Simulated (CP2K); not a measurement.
# C2H9NSi2 (SMILES C1C[SiH2]N[SiH2]1): GFN2-xTB

Aim: the energy difference between two shapes of C2H9NSi2 at GFN2-xTB, from 2 runs. 

The calculation is run with CP2K 2026.2.

4 further runs of the same task are left out: 1 that didn't finish, 3 set aside as unsound or not needed.

## (1) The system as given

C2H9NSi2 has 14 atoms, charge 0, and is taken as a singlet. SMILES: `C1C[SiH2]N[SiH2]1`. The coordinates come from a GFN2-xTB relaxation. This is one conformer, not always the lowest.

Bond lengths: C1–C2 1.534 Å, C2–Si3 1.901 Å, Si3–N4 1.734 Å, C1–Si5 1.901 Å, N4–Si5 1.733 Å, C1–H6 1.091 Å, C1–H7 1.091 Å, C2–H8 1.091 Å, C2–H9 1.091 Å, Si3–H10 1.469 Å, Si3–H11 1.467 Å, N4–H12 1.005 Å, Si5–H13 1.466 Å, Si5–H14 1.469 Å. Some angles: C1–C2–Si3 109.1°, C2–C1–Si5 109.0°, C2–Si3–N4 96.5°, Si3–N4–Si5 118.4°, C1–Si5–N4 96.4°, C1–C2–H8 109.0°, C1–C2–H9 110.6°, Si3–C2–H8 108.9°, Si3–C2–H9 112.9°, C2–C1–H6 109.0°.

## (2) Energy and forces at GFN2-xTB

Contents of molecule.xyz:

```xyz
14

C     -0.639500     1.181990     0.156520
C     -0.359210     0.188220     1.290470
Si     0.994240    -1.024620     0.732490
N      0.669150    -0.911540    -0.966610
Si    -0.458410     0.287320    -1.511000
H      0.092530     1.990180     0.204240
H     -1.617710     1.646600     0.287220
H     -1.270400    -0.372870     1.503910
H     -0.103370     0.717650     2.209470
H      2.355240    -0.569140     1.046510
H      0.788520    -2.395240     1.212190
H      1.120270    -1.528500    -1.618630
H      0.135180     1.117280    -2.564130
H     -1.706530    -0.327330    -1.982650
```

Contents of mol.inp:

```
&GLOBAL
  PROJECT mol
  RUN_TYPE ENERGY_FORCE
  PRINT_LEVEL MEDIUM
&END

&FORCE_EVAL
  METHOD QUICKSTEP
  &DFT
    &QS
      METHOD XTB
      EPS_DEFAULT 1.0E-10
      &XTB
        GFN_TYPE TBLITE
        &TBLITE
          METHOD GFN2
        &END
        CHECK_ATOMIC_CHARGES F
      &END
    &END
    &POISSON
      PERIODIC NONE
      POISSON_SOLVER ANALYTIC
    &END
    &SCF
      SCF_GUESS ATOMIC
      EPS_SCF 1.0E-07
      MAX_SCF 150
      ADDED_MOS 2
      &DIAGONALIZATION
        ALGORITHM STANDARD
      &END
      &MIXING
        METHOD DIRECT_P_MIXING
        ALPHA 0.4
      &END
      &SMEAR ON
        METHOD FERMI_DIRAC
        ELECTRONIC_TEMPERATURE [K] 300
      &END
    &END
    &PRINT
      &MOMENTS
        PERIODIC F
        REFERENCE COM
        MAX_MOMENT 1
      &END
      &MO ON
        ENERGIES T
        OCCUPATION_NUMBERS T
        NDIGITS 6
        &EACH
          QS_SCF 0
        &END
        ADD_LAST NUMERIC
      &END
      &HIRSHFELD OFF
      &END
    &END
  &END
  # structure
  &SUBSYS
    # box in angstrom
    &CELL
      ABC 14.1 14.4 14.8
      PERIODIC NONE
    &END
    &TOPOLOGY
      COORD_FILE_NAME molecule.xyz
      COORD_FILE_FORMAT XYZ
      &CENTER_COORDINATES
      &END
    &END
  &END
  # extra output
  &PRINT
    &FORCES ON
    &END
  &END
&END
```

Launch:

```sh
OMP_NUM_THREADS=1 cp2k.psmp mol.inp > mol.out
```

Log:

```text
CP2K| version string:                                       CP2K version 2026.2
[...]
 GLOBAL| Method name                                                        CP2K
[...]
 GLOBAL| Run type                                                   ENERGY_FORCE
[...]
                             - Atoms:                                         14
[...]
                             - Spherical basis functions:                     39
[...]
 Number of electrons:                                                         30
[...]
  *** SCF run converged in    20 steps ***
[...]
  Fermi energy:                                                -0.21909709828700
[...]
 TB_DIPOLE| Moment [Debye]          0.46203955      -0.63848817      -0.67431826
 TB_DIPOLE| Derivative [a.u.]       0.00000000       0.00000000       0.00000000
[...]
 ENERGY| Total FORCE_EVAL ( QS ) energy [hartree]            -15.286209225113447
 FORCES| Atomic forces [hartree/bohr]
 FORCES|   Atom     x               y               z               |f|
 FORCES|      1  1.35817264E-05 -4.13731130E-05  3.74024738E-05   5.74033345E-05
 FORCES|      2  2.27916127E-04  2.11355291E-04  5.53400900E-05   3.15720360E-04
 FORCES|      3 -4.59945537E-05 -3.33837114E-05 -2.44713445E-04   2.51226275E-04
 FORCES|      4 -8.91916220E-06 -2.07438394E-05  1.41476620E-04   1.43267206E-04
 FORCES|      5  1.65302980E-04 -1.75835321E-04  5.26771153E-05   2.47018246E-04
 FORCES|      6  4.30072153E-05 -1.02314907E-05 -2.87828919E-06   4.43011119E-05
 FORCES|      7  2.45058881E-05  2.93959216E-05 -1.00400512E-05   3.95659119E-05
 FORCES|      8 -1.42983009E-04 -1.39902973E-04 -4.05115305E-05   2.04103323E-04
 FORCES|      9 -8.09638768E-05 -5.32595009E-05 -7.62436291E-05   1.23307805E-04
 FORCES|     10 -6.18887398E-05  1.46462875E-05  1.24078668E-05   6.47972608E-05
 FORCES|     11  4.08406373E-05  8.66007565E-05 -3.33040331E-05   1.01374589E-04
 FORCES|     12 -1.00864928E-04  1.29590647E-04  7.97697608E-05   1.82566930E-04
 FORCES|     13 -4.31485904E-05 -1.37026220E-05  3.25612705E-05   5.57655722E-05
[...]
```

Run time: 1.1 s. Hardware: 1 thread of Intel Xeon Platinum 8488C (Sapphire Rapids), shared host; peak memory 0.19 GiB.

## (3) The distorted shape

Edit molecule.xyz of step 2 so:

```diff
@@ -2,3 +2,3 @@
 
-C     -0.639500     1.181990     0.156520
+C     -0.675716     1.360917     0.490010
 C     -0.359210     0.188220     1.290470
```

Contents of calc.inp:

```
&GLOBAL
  PROJECT_NAME calc
  RUN_TYPE ENERGY_FORCE
  PRINT_LEVEL MEDIUM
&END GLOBAL

&FORCE_EVAL
  METHOD QS
  &DFT
    CHARGE 0
    MULTIPLICITY 1
    &QS
      METHOD XTB
      EPS_DEFAULT 1.0E-10
      &XTB
        GFN_TYPE TBLITE
        &TBLITE
          METHOD GFN2
        &END TBLITE
        CHECK_ATOMIC_CHARGES F
      &END XTB
    &END QS
    &POISSON
      PERIODIC NONE
      POISSON_SOLVER ANALYTIC
    &END POISSON
    &SCF
      SCF_GUESS ATOMIC
      EPS_SCF 1.0E-07
      MAX_SCF 150
      ADDED_MOS 2
      &DIAGONALIZATION
        ALGORITHM STANDARD
      &END DIAGONALIZATION
      &MIXING
        METHOD DIRECT_P_MIXING
        ALPHA 0.4
      &END MIXING
      &SMEAR ON
        METHOD FERMI_DIRAC
        ELECTRONIC_TEMPERATURE [K] 300
      &END SMEAR
    &END SCF
    &PRINT
      &MOMENTS
        PERIODIC F
        REFERENCE COM
        MAX_MOMENT 1
      &END MOMENTS
      &MO ON
        ENERGIES T
        OCCUPATION_NUMBERS T
        NDIGITS 6
        &EACH
          QS_SCF 0
        &END EACH
        ADD_LAST NUMERIC
      &END MO
      &HIRSHFELD OFF
      &END HIRSHFELD
    &END PRINT
  &END DFT
  &SUBSYS
    &CELL
      ABC [angstrom] 14.1 14.4 14.8
      PERIODIC NONE
    &END CELL
    &TOPOLOGY
      COORD_FILE_NAME molecule.xyz
      COORD_FILE_FORMAT XYZ
      &CENTER_COORDINATES
      &END CENTER_COORDINATES
    &END TOPOLOGY
  &END SUBSYS
  &PRINT
    &FORCES ON
    &END FORCES
  &END PRINT
&END FORCE_EVAL
```

Launch:

```sh
OMP_NUM_THREADS=1 cp2k.psmp calc.inp > calc.out
```

Log:

```text
CP2K| version string:                                       CP2K version 2026.2
[...]
 GLOBAL| Method name                                                        CP2K
[...]
 GLOBAL| Run type                                                   ENERGY_FORCE
[...]
                             - Atoms:                                         14
[...]
                             - Spherical basis functions:                     39
[...]
 Number of electrons:                                                         30
[...]
  *** SCF run converged in    21 steps ***
[...]
  Fermi energy:                                                -0.23064271259058
[...]
 TB_DIPOLE| Moment [Debye]          0.34756278      -0.52540756      -0.66834800
 TB_DIPOLE| Derivative [a.u.]       0.00000000       0.00000000       0.00000000
[...]
 ENERGY| Total FORCE_EVAL ( QS ) energy [hartree]            -15.225170181443897
 FORCES| Atomic forces [hartree/bohr]
 FORCES|   Atom     x               y               z               |f|
 FORCES|      1  3.04720286E-02 -5.85483763E-02 -1.01075960E-01   1.20717880E-01
 FORCES|      2  1.41361907E-03 -6.23255592E-04  4.63541652E-02   4.63799030E-02
 FORCES|      3  5.29185122E-04  2.50141335E-03 -2.78260082E-03   3.77888515E-03
 FORCES|      4 -2.88609205E-03  3.67159961E-03  3.13701667E-03   5.62592611E-03
 FORCES|      5 -4.88116893E-03  1.57095277E-02  1.72990787E-02   2.38720170E-02
 FORCES|      6  2.34347562E-02  3.03767991E-02  8.97593191E-03   3.94018411E-02
 FORCES|      7 -5.53377766E-02  2.43130231E-02  6.14584609E-03   6.07549507E-02
 FORCES|      8 -3.24203462E-04 -1.23968326E-03  1.86900934E-04   1.29493414E-03
 FORCES|      9  7.70720825E-03 -1.74210601E-02  1.97210775E-02   2.74192504E-02
 FORCES|     10 -1.66862693E-04 -2.45943820E-04  2.69025954E-04   4.00882133E-04
 FORCES|     11 -2.39258632E-04  7.02364870E-04  4.75698842E-04   8.81391225E-04
 FORCES|     12 -3.79525584E-04  8.23445519E-04 -1.14407658E-05   9.06770689E-04
 FORCES|     13  5.83836199E-05 -3.27443455E-04  6.09224877E-04   6.94105766E-04
[...]
```

Wall time 1.1 s (1 thread of Intel Xeon Platinum 8488C (Sapphire Rapids), shared host); peak memory 0.19 GiB.

## (4) Outcome

Level: GFN2-xTB.

| quantity | value |
| --- | --- |
| first shape: total energy | -15.28621 Eh |
| first shape: dipole moment (from atomic charges alone) | 1.04 D |
| first shape: HOMO energy | -10.06 eV |
| first shape: LUMO energy | -5.07 eV |
| first shape: HOMO–LUMO gap | 4.99 eV |
| first shape: largest force on an atom | 0.016 eV/Å |
| distorted shape: total energy | -15.22517 Eh |
| distorted shape: dipole moment (from atomic charges alone) | 0.92 D |
| distorted shape: HOMO energy | -8.91 eV |
| distorted shape: LUMO energy | -5.38 eV |
| distorted shape: HOMO–LUMO gap | 3.53 eV |
| distorted shape: largest force on an atom | 6.208 eV/Å |
| energy change with the atoms displaced | 1.661 eV |

In words: With the atoms displaced the energy rises by 1.66 eV (160 kJ/mol). The dipole (first shape) comes from point charges on the atoms alone, without atomic dipoles, so it is partial. The dipole (distorted shape) comes from point charges on the atoms alone, without atomic dipoles, so it is partial.
